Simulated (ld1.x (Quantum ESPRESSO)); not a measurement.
**Er: generating and testing an RRKJ potential**

Task: generate the file, and judge it by its errors in other configurations, its logarithmic derivatives, its ghosts and its cutoff.

Program: ld1.x (Quantum ESPRESSO) 7.5. Reference atom: PBE, scalar-relativistic, spherical and spin-unpolarised. All values are calculated.

## 1. The atom and the settings

The settings as typed:

```
element                        : erbium (Er, Z = 68)
type                           : norm-conserving RRKJ (Kleinman–Bylander form)
frozen core                    : [Kr] 4d10
valence charge                 : 22
reference configuration        : 4f12 5s2 5p6 5d1 6s1 6p0
partial waves                  : 5p (bound): rc 2.50 bohr; 5d (bound): rc 3.80 bohr; 4f (bound): rc 0.95 bohr; 5s (bound): rc 1.75 bohr
occupied shells without a wave : 6s
local potential                : the s channel
core correction                : a·sin(br)/r model core, default radius (core density twice the valence density)
```

The outer shells as boxes (Hund's rule for the drawing; the calculation is spin-unpolarised):

```
[Kr] core
4d [↑↓][↑↓][↑↓][↑↓][↑↓]
4f [↑↓][↑↓][↑↓][↑↓][↑↓][↑ ][↑ ]
5s [↑↓]
5p [↑↓][↑↓][↑↓]
5d [↑ ][  ][  ][  ][  ]
6s [↑ ]
6p [  ][  ][  ]
```

The nodes and maxima of the atom's own shells, from an earlier all-electron run, set the scale for the radii.

All-electron outer shells of the reference configuration (PBE, scalar-relativistic, ld1.x):

| shell | level (eV) | outermost node (bohr) | outermost maximum (bohr) |
| --- | --- | --- | --- |
| 4p | -314.12 | 0.27 | 0.49 |
| 4d | -164.90 | 0.25 | 0.51 |
| 5s | -51.32 | 0.60 | 1.11 |
| 5p | -25.90 | 0.65 | 1.28 |
| 6s | -3.76 | 1.52 | 3.38 |
| 4f | -2.67 | – | 0.51 |
| 6p | -1.20 | 1.88 | 4.92 |
| 5d | -0.80 | 0.73 | 2.18 |

## 2. Generation

Er.in reads:

```
 &input
   title='Er', zed=68., rel=1, dft='PBE', iswitch=3,
   config='[Xe] 4f12 5d1 6s1 6p0',
   nld=4, rlderiv=4.10, eminld=-6.0, emaxld=5.0, deld=0.02
 /
 &inputp
   pseudotype=2, tm=.false., rho0=0.02, lloc=0,
   nlcc=.true.,
   file_pseudopw='Er.UPF', file_wfcaegen='ae.wfc', file_wfcncgen='nc.wfc', file_beta='beta', file_chi='chi'
 /
4
5P  2  1   6.00   0.00  2.50  2.50  0.0
5D  3  2   1.00   0.00  3.80  3.80  0.0
4F  4  3  12.00   0.00  0.95  0.95  0.0
5S  1  0   2.00   0.00  1.75  1.75  0.0
 &test
   configts(1)='4f12 5s2 5p6 5d1 6s1 6p0'
 /
```

Started as:

```
$ ld1.x < Er.in > Er.out
```

Output in Er.out (without the banner and most projector matrices):

```text
     Program LD1 v.7.5
     --------------------------- All-electron run ----------------------------

     Er
     scalar relativistic calculation

     atomic number is 68.00
     dft =PBE   lsd =0 sic =0 latt =0  beta=0.20 tr2=1.0E-14
     Exchange-correlation= PBE
                           (   1   4   3   4   0   0   0)
     mesh =1267 r(mesh) = 100.03222 a.u. xmin = -7.00 dx = 0.01250
     1 Ry =  13.60569312 eV, c = 137.03599908

     n l     nl                  e(Ry)          e(Ha)          e(eV)
     1 0     1S 1( 2.00)     -4217.1107     -2108.5553    -57376.7136
     2 0     2S 1( 2.00)      -708.4237      -354.2119     -9638.5956
     2 1     2P 1( 6.00)      -626.5100      -313.2550     -8524.1030
     3 0     3S 1( 2.00)      -158.7068       -79.3534     -2159.3158
     3 1     3P 1( 6.00)      -133.7940       -66.8970     -1820.3602
     4 0     4S 1( 2.00)       -31.2794       -15.6397      -425.5774
     4 1     4P 1( 6.00)       -23.0877       -11.5438      -314.1235
     3 2     3D 1(10.00)      -102.6342       -51.3171     -1396.4090
     5 0     5S 1( 2.00)        -3.7718        -1.8859       -51.3185
     5 1     5P 1( 6.00)        -1.9036        -0.9518       -25.8993
     4 2     4D 1(10.00)       -12.1202        -6.0601      -164.9034
     4 3     4F 1(12.00)        -0.1962        -0.0981        -2.6693
     5 2     5D 1( 1.00)        -0.0585        -0.0292        -0.7957
     6 0     6S 1( 1.00)        -0.2766        -0.1383        -3.7635
     6 1     6P 1( 0.00)        -0.0883        -0.0441        -1.2008

     final scf error:  8.8E-15 reached in  38 iterations

     Etot =  -26172.529179 Ry,  -13086.264589 Ha, -356095.400255 eV

     Ekin =   28379.300926 Ry,   14189.650463 Ha,  386120.059444 eV
     Encl =  -64239.314910 Ry,  -32119.657455 Ha, -874020.405098 eV
     Eh   =   10242.790194 Ry,    5121.395097 Ha,  139360.260105 eV
     Exc  =    -555.305389 Ry,    -277.652694 Ha,   -7555.314706 eV

     normalization and overlap integrals

     s(1S/1S) =  1.000000  <r> =   0.0204  <r2> =    0.0006  r(max) =   0.0128
     s(2S/2S) =  1.000000  <r> =   0.0865  <r2> =    0.0088  r(max) =   0.0728
     s(2P/2P) =  1.000000  <r> =   0.0767  <r2> =    0.0072  r(max) =   0.0596
     s(3S/3S) =  1.000000  <r> =   0.2253  <r2> =    0.0580  r(max) =   0.2081
     s(3P/3P) =  1.000000  <r> =   0.2245  <r2> =    0.0584  r(max) =   0.2030
     s(4S/4S) =  1.000000  <r> =   0.5081  <r2> =    0.2914  r(max) =   0.4750
     s(4P/4P) =  1.000000  <r> =   0.5390  <r2> =    0.3306  r(max) =   0.4931
     s(3D/3D) =  1.000000  <r> =   0.2038  <r2> =    0.0487  r(max) =   0.1662
     s(5S/5S) =  1.000000  <r> =   1.2544  <r2> =    1.7746  r(max) =   1.1113
     s(5P/5P) =  1.000000  <r> =   1.5014  <r2> =    2.5771  r(max) =   1.2751
     s(4D/4D) =  1.000000  <r> =   0.5836  <r2> =    0.3956  r(max) =   0.5120
     s(4F/4F) =  1.000001  <r> =   0.8359  <r2> =    0.9927  r(max) =   0.5120
     s(5D/5D) =  1.000000  <r> =   4.0952  <r2> =   22.7750  r(max) =   2.1825
     s(6S/6S) =  1.000000  <r> =   4.0941  <r2> =   19.2166  r(max) =   3.3804
     s(6P/6P) =  1.000000  <r> =   6.1822  <r2> =   44.5962  r(max) =   4.9184

     ------------------------ End of All-electron run ------------------------

     --------------------- Generating NC pseudopotential ---------------------

      Generating local pot.: lloc=0, matching radius rcloc =   1.7500

      Computing core charge for nlcc:

       r > 0.67 : true rho core
       r < 0.67 : rho core = a sin(br)/r    a=  71.13  b=   3.80

      Integrated core pseudo-charge :  18.91

      Wfc   5P  rcut= 2.473  Estimated cut-off energy=       30.17 Ry
      This function has    0 nodes for 0 < r <    2.473

      Wfc   5D  rcut= 3.783  Estimated cut-off energy=       16.19 Ry
      This function has    0 nodes for 0 < r <    3.783

      Wfc   4F  rcut= 0.956  Estimated cut-off energy=      323.16 Ry
      This function has    0 nodes for 0 < r <    0.956

     ------------------- End of pseudopotential generation -------------------

     [... the all-electron block is printed once more ...]


     Computing logarithmic derivative in   4.10318
     Message from routine compute phi:
     negative determinant

      ld=  -0.161978 f2ae  0.080196 faenor  0.554755
     Computing logarithmic derivative in   4.10318
     Computing the partial wave expansion
       no projector for channel:   0
     R is outside the sphere for l=    1 j= 0.00
     R is outside the sphere for l=    2 j= 0.00
     R is outside the sphere for l=    3 j= 0.00

     ---------------------- Testing the pseudopotential ----------------------

     Er
     scalar relativistic calculation

     atomic number is 68.00   valence charge is 22.00
     dft =PBE   lsd =0 sic =0 latt =0  beta=0.20 tr2=1.0E-14
     mesh =1267 r(mesh) = 100.03222 xmin = -7.00 dx = 0.01250

     n l     nl             e AE (Ry)        e PS (Ry)    De AE-PS (Ry)
     4 3     4F   1(12.00)       -0.19619       -0.19619        0.00000
     1 0     5S   1( 2.00)       -3.77184       -3.77184        0.00000
     2 1     5P   1( 6.00)       -1.90356       -1.90356       -0.00000
     3 2     5D   1( 1.00)       -0.05848       -0.05848       -0.00000
     2 0     6S   1( 1.00)       -0.27661       -0.30028        0.02367  !
     3 1     6P   1( 0.00)       -0.08826       -0.08923        0.00098

     eps = 2.7E-16  iter = 24

     Etot =  -26172.529179 Ry,  -13086.264589 Ha, -356095.400255 eV
     Etotps =  -440.497727 Ry,    -220.248864 Ha,   -5993.276900 eV

     Ekin =     446.901317 Ry,     223.450659 Ha,    6080.402178 eV
     Encl =    -767.749476 Ry,    -383.874738 Ha,  -10445.763764 eV
     Ehrt =     368.322496 Ry,     184.161248 Ha,    5011.282847 eV
     Ecxc =    -109.644128 Ry,     -54.822064 Ha,   -1491.784357 eV
     (Ecc =     -56.837695 Ry,     -28.418847 Ha,    -773.316230 eV)
     Epseu=    -378.327936 Ry,    -189.163968 Ha,   -5147.413803 eV

     ---------------------- End of pseudopotential test ----------------------
```

It took 2 s on 1 thread of Neoverse-V2, shared host. This counts the later configuration tests of the new file too.

Partial waves on a coarse radial grid (AE all-electron, PS pseudo):

| r (bohr) | 4f AE | 4f PS |
| --- | --- | --- |
| 0.190 | 0.4380 | 0.1003 |
| 0.380 | 1.0259 | 0.8075 |
| 0.570 | 1.1038 | 1.2999 |
| 0.760 | 0.9634 | 1.0214 |
| 0.950 | 0.7905 | 0.7905 |
| 1.140 | 0.6384 | 0.6384 |
| 1.330 | 0.5152 | 0.5152 |
| 1.520 | 0.4177 | 0.4177 |
| 1.710 | 0.3412 | 0.3412 |
| 1.900 | 0.2809 | 0.2809 |
| 2.090 | 0.2333 | 0.2333 |
| 2.280 | 0.1953 | 0.1953 |
| 2.470 | 0.1648 | 0.1648 |
| 2.660 | 0.1401 | 0.1401 |
| 2.850 | 0.1200 | 0.1200 |
| 3.040 | 0.1034 | 0.1034 |
| 3.230 | 0.0897 | 0.0897 |
| 3.420 | 0.0782 | 0.0782 |
| 3.610 | 0.0685 | 0.0685 |
| 3.800 | 0.0603 | 0.0603 |
| 3.990 | 0.0533 | 0.0533 |
| 4.180 | 0.0472 | 0.0472 |
| 4.370 | 0.0419 | 0.0419 |
| 4.560 | 0.0373 | 0.0373 |
| 4.750 | 0.0333 | 0.0333 |
| 4.940 | 0.0298 | 0.0298 |

[end of part 1 of 2]
